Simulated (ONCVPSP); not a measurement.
# An ONCV potential for curium, from input to tests

Aim: build the potential from the settings below, then test how well it stands in for the atom: other configurations, scattering, ghost states and the plane-wave cutoff that it needs.

The numbers are computed with ONCVPSP 4.0.1.1 (patched build) (PBE, scalar-relativistic, spin-unpolarised reference atom).

## (1) The design

The settings as typed:

- element: curium (Cm, Z = 96)
- type: optimised norm-conserving Vanderbilt (ONCV)
- frozen core: [Xe] 4f14 5d10
- valence charge: 18
- reference configuration: 5f7 6s2 6p6 6d1 7s2
- partial waves: 6s+7s: rc 2.60 bohr, ncon 3, nbas 7, qcut 5.5 1/bohr, 2 projectors; 6p: rc 2.50 bohr, ncon 3, nbas 6, qcut 6.2 1/bohr, 2 projectors, debl 1.8 Ha; 6d: rc 2.35 bohr, ncon 4, nbas 8, qcut 4.4 1/bohr, 2 projectors, debl 3.6 Ha; 5f: rc 1.30 bohr, ncon 4, nbas 8, qcut 15.9 1/bohr, 2 projectors, debl 4 Ha
- local potential: polynomial inside 1.10 bohr (lpopt 3, dvloc0 0 Ha)
- core correction: polynomial model core, fcfact 0.5

The outer shells as boxes (Hund's rule for the drawing; the calculation is spin-unpolarised):

```
[Xe] core
4f [↑↓][↑↓][↑↓][↑↓][↑↓][↑↓][↑↓]
5d [↑↓][↑↓][↑↓][↑↓][↑↓]
5f [↑ ][↑ ][↑ ][↑ ][↑ ][↑ ][↑ ]
6s [↑↓]
6p [↑↓][↑↓][↑↓]
6d [↑ ][  ][  ][  ][  ]
7s [↑↓]
```

The nodes and maxima of the atom's own shells, from an earlier all-electron run, set the scale for the radii.

All-electron outer shells of the reference configuration (PBE, scalar-relativistic, ld1.x):

```
shell  level (eV)  outermost node (bohr)  outermost maximum (bohr)
   5d     -121.04                   0.40                      0.73
   6s      -56.05                   0.72                      1.23
   6p      -25.95                   0.82                      1.49
   5f       -6.80                   0.40                      0.91
   7s       -4.53                   1.60                      3.23
   6d       -2.01                   0.98                      2.25
   7p       -1.11                   2.06                      4.82
```

## (2) Generation

Cm.dat

```
# ATOM AND REFERENCE CONFIGURATION
# atsym  z   nc   nv     iexc    psfile
  Cm 96.00   13    5        4      upf
#
#   n    l    f
    1    0    2.00
    2    0    2.00
    2    1    6.00
    3    0    2.00
    3    1    6.00
    3    2   10.00
    4    0    2.00
    4    1    6.00
    4    2   10.00
    4    3   14.00
    5    0    2.00
    5    1    6.00
    5    2   10.00
    5    3    7.00
    6    0    2.00
    6    1    6.00
    6    2    1.00
    7    0    2.00
#
# PSEUDOPOTENTIAL AND OPTIMIZATION
# lmax
    3
#
#   l,   rc,      ep,       ncon, nbas, qcut
    0    2.60    0.00    3    7    5.50
    1    2.50    0.00    3    6    6.20
    2    2.35    0.00    4    8    4.40
    3    1.30    0.00    4    8   15.90
#
# LOCAL POTENTIAL
# lloc, lpopt,  rc(5),   dvloc0
    4    3    1.10    0.00
#
# VANDERBILT-KLEINMAN-BYLANDER PROJECTORs
# l, nproj, debl
    0    2    2.40
    1    2    1.80
    2    2    3.60
    3    2    4.00
#
# MODEL CORE CHARGE
# icmod, fcfact, rcfact
    1    0.50    0.00
#
# LOG DERIVATIVE ANALYSIS
# epsh1, epsh2, depsh
   -4.00    5.00    0.02
#
# OUTPUT GRID
# rlmax, drl
    6.00    0.01
#
# TEST CONFIGURATIONS
# ncnf
    4
# nvcnf
#   n    l    f
    5
    5    3    7.00
    6    0    2.00
    6    1    6.00
    6    2    1.00
    7    0    1.00
#
    5
    5    3    7.00
    6    0    2.00
    6    1    6.00
    6    2    1.00
    7    0    0.00
#
    5
    5    3    7.00
    6    0    2.00
    6    1    6.00
    6    2    0.00
    7    0    0.00
#
    5
    5    3    7.00
    6    0    1.00
    6    1    6.00
    6    2    1.00
    7    0    2.00
#
```

Launch:

```console
oncvpsp.x < Cm.dat > Cm.out
```

Output in Cm.out (without the consistency checks and plot data):

```text
ONCVPSP  (Optimized Norm-Conservinng Vanderbilt PSeudopotential)
scalar-relativistic version 4.0.1.1, modified

#   n    l    f        energy (Ha)
    1    0    2.00    -4.7401446E+03
    2    0    2.00    -9.0109618E+02
    2    1    6.00    -7.3588666E+02
    3    0    2.00    -2.3071916E+02
    3    1    6.00    -1.8536744E+02
    3    2   10.00    -1.4883270E+02
    4    0    2.00    -6.0355105E+01
    4    1    6.00    -4.5581797E+01
    4    2   10.00    -3.1686437E+01
    4    3   14.00    -1.7283674E+01
    5    0    2.00    -1.3756149E+01
    5    1    6.00    -9.0951791E+00
    5    2   10.00    -4.4482646E+00
    5    3    7.00    -2.4988151E-01
    6    0    2.00    -2.0598901E+00
    6    1    6.00    -9.5364642E-01
    6    2    1.00    -7.3749538E-02
    7    0    2.00    -1.6635620E-01

Reference configufation results
  iterations    31
  all-electron total energy (Ha)   -3.12256561D+04

Begin loop to  construct optimized pseudo wave functions
and semi-local pseudopoentials for all angular momenta

Calculating optimized projector #   1

 for l=   0

    Fraction of norm inside rc  0.991024
    Optimizing pswf for qcut=   5.50 a_B^-1,  ecut=  15.15 Ha
    Residual kinetic energy error=  7.87D-08 Ha

    Energy error per electron        Cutoff
         Ha          eV             Ha
         0.01000     0.27211        3.09
         0.00100     0.02721        8.23
         0.00010     0.00272       10.52
         0.00001     0.00027       12.19

Calculating optimized projector #   2

 for l=   0

    Fraction of norm inside rc  0.161140
    Optimizing pswf for qcut=   5.50 a_B^-1,  ecut=  15.15 Ha
    Residual kinetic energy error=  1.01D-07 Ha

    Energy error per electron        Cutoff
         Ha          eV             Ha
         0.01000     0.27211        2.70
         0.00100     0.02721        8.03
         0.00010     0.00272       10.57
         0.00001     0.00027       12.43

   Wellstate for l =  1  n =  8
     eigenvalue =   0.8464
     asymptotic potential =   1.3464
     half-point radius =  5.4716

Calculating optimized projector #   1

 for l=   1

    Fraction of norm inside rc  0.914452
    Optimizing pswf for qcut=   6.19 a_B^-1,  ecut=  19.17 Ha
    Residual kinetic energy error=  8.34D-08 Ha

    Energy error per electron        Cutoff
         Ha          eV             Ha
         0.01000     0.27211        4.35
         0.00100     0.02721       10.56
         0.00010     0.00272       13.49
         0.00001     0.00027       15.67

Calculating optimized projector #   2

 for l=   1

    Fraction of norm inside rc  0.126818
    Optimizing pswf for qcut=   6.19 a_B^-1,  ecut=  19.17 Ha
    Residual kinetic energy error=  1.32D-07 Ha

    Energy error per electron        Cutoff
         Ha          eV             Ha
         0.01000     0.27211        4.25
         0.00100     0.02721       10.56
         0.00010     0.00272       13.70
         0.00001     0.00027       15.92

   Wellstate for l =  2  n =  9
     eigenvalue =   3.5263
     asymptotic potential =   4.0263
     half-point radius =  4.4110

Calculating optimized projector #   1

 for l=   2

    Fraction of norm inside rc  0.326108
    Optimizing pswf for qcut=   4.41 a_B^-1,  ecut=   9.71 Ha
    Residual kinetic energy error=  1.82D-05 Ha

    Energy error per electron        Cutoff
         Ha          eV             Ha
         0.01000     0.27211        3.97
         0.00100     0.02721        5.48
         0.00010     0.00272        6.94
         0.00001     0.00027       16.92

Calculating optimized projector #   2

 for l=   2

    Fraction of norm inside rc  0.133121
    Optimizing pswf for qcut=   4.41 a_B^-1,  ecut=   9.71 Ha
    Residual kinetic energy error=  8.16D-04 Ha

    Energy error per electron        Cutoff
         Ha          eV             Ha
         0.01000     0.27211        6.85
         0.00100     0.02721        8.64
         0.00010     0.00272       34.53
         0.00001     0.00027       53.79

   Wellstate for l =  3  n =  7
     eigenvalue =   3.7501
     asymptotic potential =   4.2501
     half-point radius =  2.8294

Calculating optimized projector #   1

 for l=   3

    Fraction of norm inside rc  0.641197
    Optimizing pswf for qcut=  15.90 a_B^-1,  ecut= 126.40 Ha
    Residual kinetic energy error=  2.22D-08 Ha

    Energy error per electron        Cutoff
         Ha          eV             Ha
         0.01000     0.27211       60.67
         0.00100     0.02721       74.91
         0.00010     0.00272       87.15
         0.00001     0.00027       97.61

Calculating optimized projector #   2

 for l=   3

    Fraction of norm inside rc  0.076344
    Optimizing pswf for qcut=  15.90 a_B^-1,  ecut= 126.40 Ha
    Residual kinetic energy error=  6.56D-09 Ha

    Energy error per electron        Cutoff
         Ha          eV             Ha
         0.01000     0.27211       57.95
         0.00100     0.02721       74.05
         0.00010     0.00272       87.66
         0.00001     0.00027       98.90

Construct Vanderbilt / Kleinmman-Bylander projectors

B matrix Hermiticity error, ll=   0
   1   2    2.0978E-04

  Orthonormal projector coefficients  1.2738E+01  1.3107E+00

B matrix Hermiticity error, ll=   1
   1   2   -1.8371E-04

  Orthonormal projector coefficients  1.0140E+01  9.1464E-01

B matrix Hermiticity error, ll=   2
   1   2    1.8982E-04

  Orthonormal projector coefficients  7.7103E+00  7.8204E-01

B matrix Hermiticity error, ll=   3
   1   2   -8.3780E-04

  Orthonormal projector coefficients -8.3874E+00 -1.9691E+00

Model core correction analysis
  based on d2Exc/dn_idn_j

d2excae - all-electron derivatives

   -1.568107D-02   -1.537540D-02   -1.136989D-02   -3.181918D-03
   -1.123575D-03
   -1.535674D-02   -2.237232D-02   -1.764263D-02   -4.144452D-03
   -1.126330D-03
   -1.135392D-02   -1.768472D-02   -1.961160D-02   -7.495614D-03
   -1.450498D-03
   -3.370615D-03   -4.362871D-03   -8.112217D-03   -5.677037D-03
   -1.684677D-03
   -1.389008D-03   -1.369014D-03   -2.262446D-03   -2.343157D-03
   -1.126542D-03

d2excps - pseudofunction derivatives with no core correction

   -2.921933D-02   -2.582423D-02   -1.616688D-02   -3.771181D-03
   -1.881391D-03
   -2.580473D-02   -2.897301D-02   -1.790117D-02   -4.363544D-03
   -1.904744D-03
   -1.615105D-02   -1.794341D-02   -1.995411D-02   -7.724493D-03
   -1.564765D-03
   -3.960774D-03   -4.582978D-03   -8.344138D-03   -5.740519D-03
   -1.726914D-03
   -2.148102D-03   -2.148130D-03   -2.380693D-03   -2.388723D-03
   -1.207867D-03

rms 2nd derivative error    4.448685E-03

Polynomial model core charge

d2excps - pseudofunction derivatives with core correction

   -1.646802D-02   -1.597348D-02   -1.281620D-02   -3.534831D-03
   -1.077705D-03
   -1.595495D-02   -1.696148D-02   -1.499931D-02   -4.160726D-03
   -8.843481D-04
   -1.280027D-02   -1.504130D-02   -1.863734D-02   -7.608223D-03
   -1.372222D-03
   -3.723494D-03   -4.379086D-03   -8.224844D-03   -5.716588D-03
   -1.709921D-03
   -1.343077D-03   -1.126965D-03   -2.184200D-03   -2.368516D-03
   -1.108553D-03

rms 2nd derivative error    1.416072E-03

Pseudoatom total energy  -97.654769

Diagnostic tests using Vanderbilt-Kleinman-Bylander pseudopotentials
  1 or more projectors used as specified by nproj input data

   l    rcore       rmatch      e in        delta e   norm test  slope test

   0   2.6101681   2.6894184  -2.0598901   0.0000013   1.0002347   1.0002182
   0   2.6101681   2.6894184  -0.1663562   0.0000021   1.0000245   0.9999929

   1   2.5031254   2.5791257  -0.9536464  -0.0000017   1.0000838   1.0000840
   1   2.5031254   2.5791257   0.8463536   0.0000211   1.0005009   1.0005009

   2   2.3577774   2.4293646  -0.0737495   0.0000011   1.0000210   1.0000259
   2   2.3577774   2.4293646   3.5262505   0.0000767   1.0003321   1.0003321

   3   1.3040754   1.3436700  -0.2498815  -0.0000269   1.0001838   1.0000967
   3   1.3040754   1.3436700   3.7501185  -0.0000537   1.0007665   1.0007665

 Testing for bound ghosts
   n   l    E NL Schr. Eq   E Basis Diag.   E Cutoff

       0                       -3.576647     28.21  WARNING - GHOST(-)
   1   0       -2.059889       -2.059792     28.21
   2   0       -0.166354       -0.159997     28.21

   2   1       -0.953648       -0.953622     24.94

   3   2       -0.073748       -0.065480     61.77

   4   3       -0.249908       -0.244801    228.45

 Testing for highly-localized positive-energy ghosts
       l    <radius>/rc     E Basis Diag.   E Cutoff

       1        0.212054        1.035323     24.94  WARNING - GHOST(+)

       2        0.456180        5.043212     61.77  WARNING - GHOST(+)

Test configuration 0

   n   l     f        eae           eps        diff
   1   0  2.0000-4740.14456048
   2   0  2.0000 -901.09617575
   2   1  6.0000 -735.88666350
   3   0  2.0000 -230.71916130
   3   1  6.0000 -185.36743884
   3   2 10.0000 -148.83270103
   4   0  2.0000  -60.35510509
   4   1  6.0000  -45.58179679
   4   2 10.0000  -31.68643659
   4   3 14.0000  -17.28367390
   5   0  2.0000  -13.75614870
   5   1  6.0000   -9.09517914
   5   2 10.0000   -4.44826456
   5   3  7.0000   -0.24988151   -0.24990837   -2.69D-05
   6   0  2.0000   -2.05989006   -2.05988871    1.35D-06
   6   1  6.0000   -0.95364642   -0.95364814   -1.72D-06
   6   2  1.0000   -0.07374954   -0.07374842    1.12D-06
   7   0  2.0000   -0.16635620   -0.16635415    2.05D-06

    Total energies and differences
      AE_ref= -3.12256561D+04  AE_tst= -3.12256561D+04  dif=  0.00D+00
      PS_ref= -9.76547692D+01  PS_tst= -9.76547692D+01  dif=  3.42D-12
      PSP excitation error= -3.42D-12

Test configuration 1

   n   l     f        eae           eps        diff
   1   0  2.0000-4740.38169311
   2   0  2.0000 -901.33230017
   2   1  6.0000 -736.12279464
   3   0  2.0000 -230.95495246
   3   1  6.0000 -185.60323064
   3   2 10.0000 -149.06846491
   4   0  2.0000  -60.59098764
   4   1  6.0000  -45.81767896
   4   2 10.0000  -31.92229946
   4   3 14.0000  -17.51950372
   5   0  2.0000  -13.99198447
   5   1  6.0000   -9.33104959
   5   2 10.0000   -4.68413929
   5   3  7.0000   -0.48560175   -0.48629232   -6.91D-04
   6   0  2.0000   -2.29636862   -2.29697078   -6.02D-04
   6   1  6.0000   -1.18986085   -1.18962656    2.34D-04
   6   2  1.0000   -0.28776700   -0.28758428    1.83D-04
   7   0  1.0000   -0.36333840   -0.36340880   -7.04D-05

    Total energies and differences
      AE_ref= -3.12256561D+04  AE_tst= -3.12253936D+04  dif=  2.62D-01
      PS_ref= -9.76547692D+01  PS_tst= -9.73921215D+01  dif=  2.63D-01
      PSP excitation error= -1.87D-04

Test configuration 2

   n   l     f        eae           eps        diff
   1   0  2.0000-4740.65808961
   2   0  2.0000 -901.60723908
   2   1  6.0000 -736.39774501
   3   0  2.0000 -231.22917734
   3   1  6.0000 -185.87745222
   3   2 10.0000 -149.34267322
   4   0  2.0000  -60.86531688
   4   1  6.0000  -46.09200579
   4   2 10.0000  -32.19659781
   4   3 14.0000  -17.79373307
   5   0  2.0000  -14.26617465
   5   1  6.0000   -9.60530148
   5   2 10.0000   -4.95844782
   5   3  7.0000   -0.75912381   -0.76076293   -1.64D-03
   6   0  2.0000   -2.57127841   -2.57265172   -1.37D-03
   6   1  6.0000   -1.46269050   -1.46216541    5.25D-04
   6   2  1.0000   -0.53375787   -0.53331646    4.41D-04

    Total energies and differences
      AE_ref= -3.12256561D+04  AE_tst= -3.12249220D+04  dif=  7.34D-01
      PS_ref= -9.76547692D+01  PS_tst= -9.69201615D+01  dif=  7.35D-01
      PSP excitation error= -5.82D-04

Test configuration 3

psatom: WARNING lschvkbb convergence error n,l,iter=   3   2   3
ea(ii),et,emin,emax -7.374842E-02 -8.112326E-02 -8.112326E-02 -8.112326E-02
run_config: WARNING for fully non-local PS atom, stg. 1
 WARNING no output for configuration 4

Test configuration 4

   n   l     f        eae           eps        diff
   1   0  2.0000-4740.60489315
   2   0  2.0000 -901.54486250
   2   1  6.0000 -736.33549997
   3   0  2.0000 -231.16057648
   3   1  6.0000 -185.80881464
   3   2 10.0000 -149.27412761
   4   0  2.0000  -60.79726181
   4   1  6.0000  -46.02393212
   4   2 10.0000  -32.12832788
   4   3 14.0000  -17.72484799
   5   0  2.0000  -14.19616601
   5   1  6.0000   -9.53532142
   5   2 10.0000   -4.88650618
   5   3  7.0000   -0.66402406   -0.67680800   -1.28D-02
   6   0  1.0000   -2.46662362   -2.48285110   -1.62D-02
   6   1  6.0000   -1.33103741   -1.33324139   -2.20D-03
   6   2  1.0000   -0.36548087   -0.36310122    2.38D-03
   7   0  2.0000   -0.41077256   -0.41151709   -7.45D-04

    Total energies and differences
      AE_ref= -3.12256561D+04  AE_tst= -3.12234017D+04  dif=  2.25D+00
      PS_ref= -9.76547692D+01  PS_tst= -9.53902151D+01  dif=  2.26D+00
      PSP excitation error= -1.02D-02
```

Run time: 7.4 s. Hardware: 1 thread of Neoverse-V1, shared host.

Partial waves on a coarse radial grid (AE all-electron, PS pseudo):

| r (bohr) | 6s AE | 6s PS |
| --- | --- | --- |
| 0.130 | -0.1737 | 0.1470 |
| 0.260 | 0.3653 | 0.2918 |
| 0.390 | -0.3182 | 0.4316 |
| 0.520 | -0.5796 | 0.5622 |
| 0.650 | -0.2536 | 0.6785 |
| 0.780 | 0.2526 | 0.7747 |
| 0.910 | 0.6744 | 0.8459 |
| 1.040 | 0.9320 | 0.8881 |
| 1.170 | 1.0392 | 0.8997 |
| 1.300 | 1.0381 | 0.8815 |
| 1.430 | 0.9701 | 0.8367 |
| 1.560 | 0.8674 | 0.7708 |
| 1.690 | 0.7518 | 0.6904 |
| 1.820 | 0.6370 | 0.6026 |
| 1.950 | 0.5306 | 0.5139 |
| 2.080 | 0.4362 | 0.4295 |
| 2.210 | 0.3550 | 0.3529 |
| 2.340 | 0.2866 | 0.2861 |
| 2.470 | 0.2298 | 0.2297 |
| 2.600 | 0.1833 | 0.1833 |
| 2.730 | 0.1457 | 0.1456 |
| 2.860 | 0.1153 | 0.1153 |
| 2.990 | 0.0910 | 0.0910 |
| 3.120 | 0.0717 | 0.0716 |
| 3.250 | 0.0563 | 0.0563 |
| 3.380 | 0.0442 | 0.0441 |

Densities times 4π (e/bohr³); a dash where the program caps the true core:

| r (bohr) | pseudo valence | true core | model core |
| --- | --- | --- | --- |
| 0.130 | 2.885 | – | 106.2 |
| 0.390 | 6.735 | – | 95.06 |
| 0.650 | 14.67 | 91.97 | 60.13 |
| 0.910 | 12.26 | 24.16 | 22.16 |
| 1.170 | 7.884 | 4.534 | 4.534 |
| 1.430 | 4.79 | 0.7774 | 0.7774 |
| 1.690 | 2.74 | 0.1316 | 0.1316 |
| 1.950 | 1.481 | 0.02247 | 0.02247 |
| 2.210 | 0.7899 | 0.003887 | 0.003887 |
| 2.470 | 0.4407 | 0.000682 | 0.000682 |
| 2.730 | 0.2662 | 0.0001213 | 0.0001213 |
| 2.990 | 0.1742 | 2.185e-05 | 2.185e-05 |
| 3.250 | 0.1213 | 3.976e-06 | 3.976e-06 |

## (3) The configuration tests of the same run

1 test gave no usable energy difference (5f7 6s2 6p6 6d0 7s0).

Energies count from the reference configuration 5f7 6s2 6p6 6d1 7s2; the error is all-electron less pseudo.

```tsv
valence configuration	charge	ΔE all-electron (eV)	error AE − PS (meV)
5f7 6s2 6p6 6d1 7s1	+1	7.142	-5.1
5f7 6s2 6p6 6d1 7s0	+2	19.974	-16
5f7 6s1 6p6 6d1 7s2	+1	61.344	-278
```

## (4) Does it scatter like the atom?

Taken from the files of the generation run. The phase is arctan(r·R′/R) of the radial function R, unwrapped, with energies in Ha. A pole is an energy at which the radial function vanishes at the test radius. The pseudo phase is shifted by a multiple of π to meet the all-electron one at the reference energy. Levels narrower than the energy grid can be missing from the poles. The last column is the largest difference on the grid between −0.5 and +0.5 Ha.

| channel | radius (bohr) | reference (Ha) | poles AE | poles PS | window around the reference with phases within 0.05 rad (Ha) | largest difference near zero (rad) |
| --- | --- | --- | --- | --- | --- | --- |
| s | 2.64 | -0.17 | -2.01, 1.86 | -3.56, -2.01, 1.82 | -3.6 to 3.0 | 0.001 |
| p | 2.53 | -0.95 | -0.69, 3.54 | -0.69, 1.03, 3.56 | below 1.0 | 0.001 |
| d | 2.39 | -0.07 | 1.09 | 1.08, 4.97 | below 4.9 | 0.001 |
| f | 1.32 | -0.25 | 1.65 | 1.65 | the whole range | 0.000 |

Phases (rad) along the scan:

| E (Ha) | d AE | d PS | p AE | p PS |
| --- | --- | --- | --- | --- |
| -3.98 | 1.390 | 1.388 | 1.390 | 1.390 |
| -3.50 | 1.373 | 1.371 | 1.372 | 1.372 |
| -3.02 | 1.351 | 1.350 | 1.346 | 1.346 |
| -2.54 | 1.323 | 1.322 | 1.306 | 1.306 |
| -2.06 | 1.280 | 1.279 | 1.233 | 1.233 |
| -1.58 | 1.210 | 1.208 | 1.014 | 1.014 |
| -1.10 | 1.066 | 1.065 | -0.893 | -0.893 |
| -0.62 | 0.628 | 0.626 | -1.607 | -1.607 |
| -0.14 | -0.713 | -0.713 | -1.788 | -1.788 |
| 0.34 | -1.318 | -1.319 | -2.006 | -2.007 |
| 0.82 | -1.507 | -1.508 | -2.682 | -2.682 |
| 1.30 | -1.613 | -1.614 | -4.023 | -7.158 |
| 1.78 | -1.706 | -1.709 | -4.423 | -7.562 |
| 2.26 | -1.838 | -1.842 | -4.562 | -7.701 |
| 2.74 | -2.162 | -2.171 | -4.635 | -7.775 |
| 3.22 | -3.473 | -3.478 | -4.685 | -7.825 |
| 3.70 | -4.293 | -4.293 | -4.725 | -7.865 |
| 4.18 | -4.494 | -4.499 | -4.764 | -7.904 |
| 4.66 | -4.582 | -4.602 | -4.810 | -7.951 |

## (5) Convergence and ghost test

Read off the output, the cutoffs (Ha) at which the residual kinetic energy of the hardest occupied pseudo-wave falls to 1 and 0.1 mHa per electron: 75 Ha and 87 Ha.

The program's own ghost test: GHOST(-) flagged for s at -97.3 eV; GHOST(+) flagged for p at 28.2 eV, d at 137.2 eV.

Cutoff (Ha) at which the first wave of each channel reaches a given error (Ha per electron):

| error | s | p | d | f |
| --- | --- | --- | --- | --- |
| 1.0e-02 | 3.1 | 4.3 | 4.0 | 60.7 |
| 3.2e-03 | 6.6 | 8.3 | 4.8 | 68.2 |
| 1.0e-03 | 8.2 | 10.6 | 5.5 | 74.9 |
| 3.2e-04 | 9.4 | 12.2 | 6.2 | 81.5 |
| 1.0e-04 | 10.5 | 13.5 | 6.9 | 87.2 |
| 3.2e-05 | 11.3 | 14.7 | 7.7 | 92.8 |
| 1.0e-05 | 12.2 | 15.7 | 16.9 | 97.6 |

## (6) Outcome

| quantity | value |
| --- | --- |
| cutoffs for 1 and 0.1 mHa per electron, occupied waves | 75 Ha and 87 Ha |
| bound ghosts | s at -97.33 eV |
| GHOST(+) flags | p at 28 eV, d at 137 eV |
| largest test error (AE − PS) | -278 meV, for 5f7 6s1 6p6 6d1 7s2 (1 test unsolved) |
| largest phase difference near zero energy, channels read | 0.001 rad |
| rms error of d²Exc/dn², without and with the model core | 4.45 and 1.42 mHa |

What this shows: It has a bound ghost (s), a state that the atom doesn't have, and that rules the file out. The worst unpolarised test, 5f7 6s1 6p6 6d1 7s2, is off by 278 meV on 61.3 eV; by total energies transferability rates as poor. That test lies far up in energy; among those under 40 eV, nearer to bonding, the largest error is 16 meV. Of the tests 1 gave no usable energy difference, which is a warning in itself. By its cutoff, 75 Ha for the looser tolerance, it is very hard. At the looser tolerance the 5f wave is the slowest; 6p needs 11 Ha. Near zero energy the phases of the channels with partial waves agree within 0.001 rad. The pseudo curves have poles with no partner nearby in the atom's: s at -3.56 Ha, p at 1.03 Ha. At positive energy that is a spurious or a displaced resonance. The program also flags highly localised states, GHOST(+) (p, d). All of this concerns the isolated atom, not yet a solid.
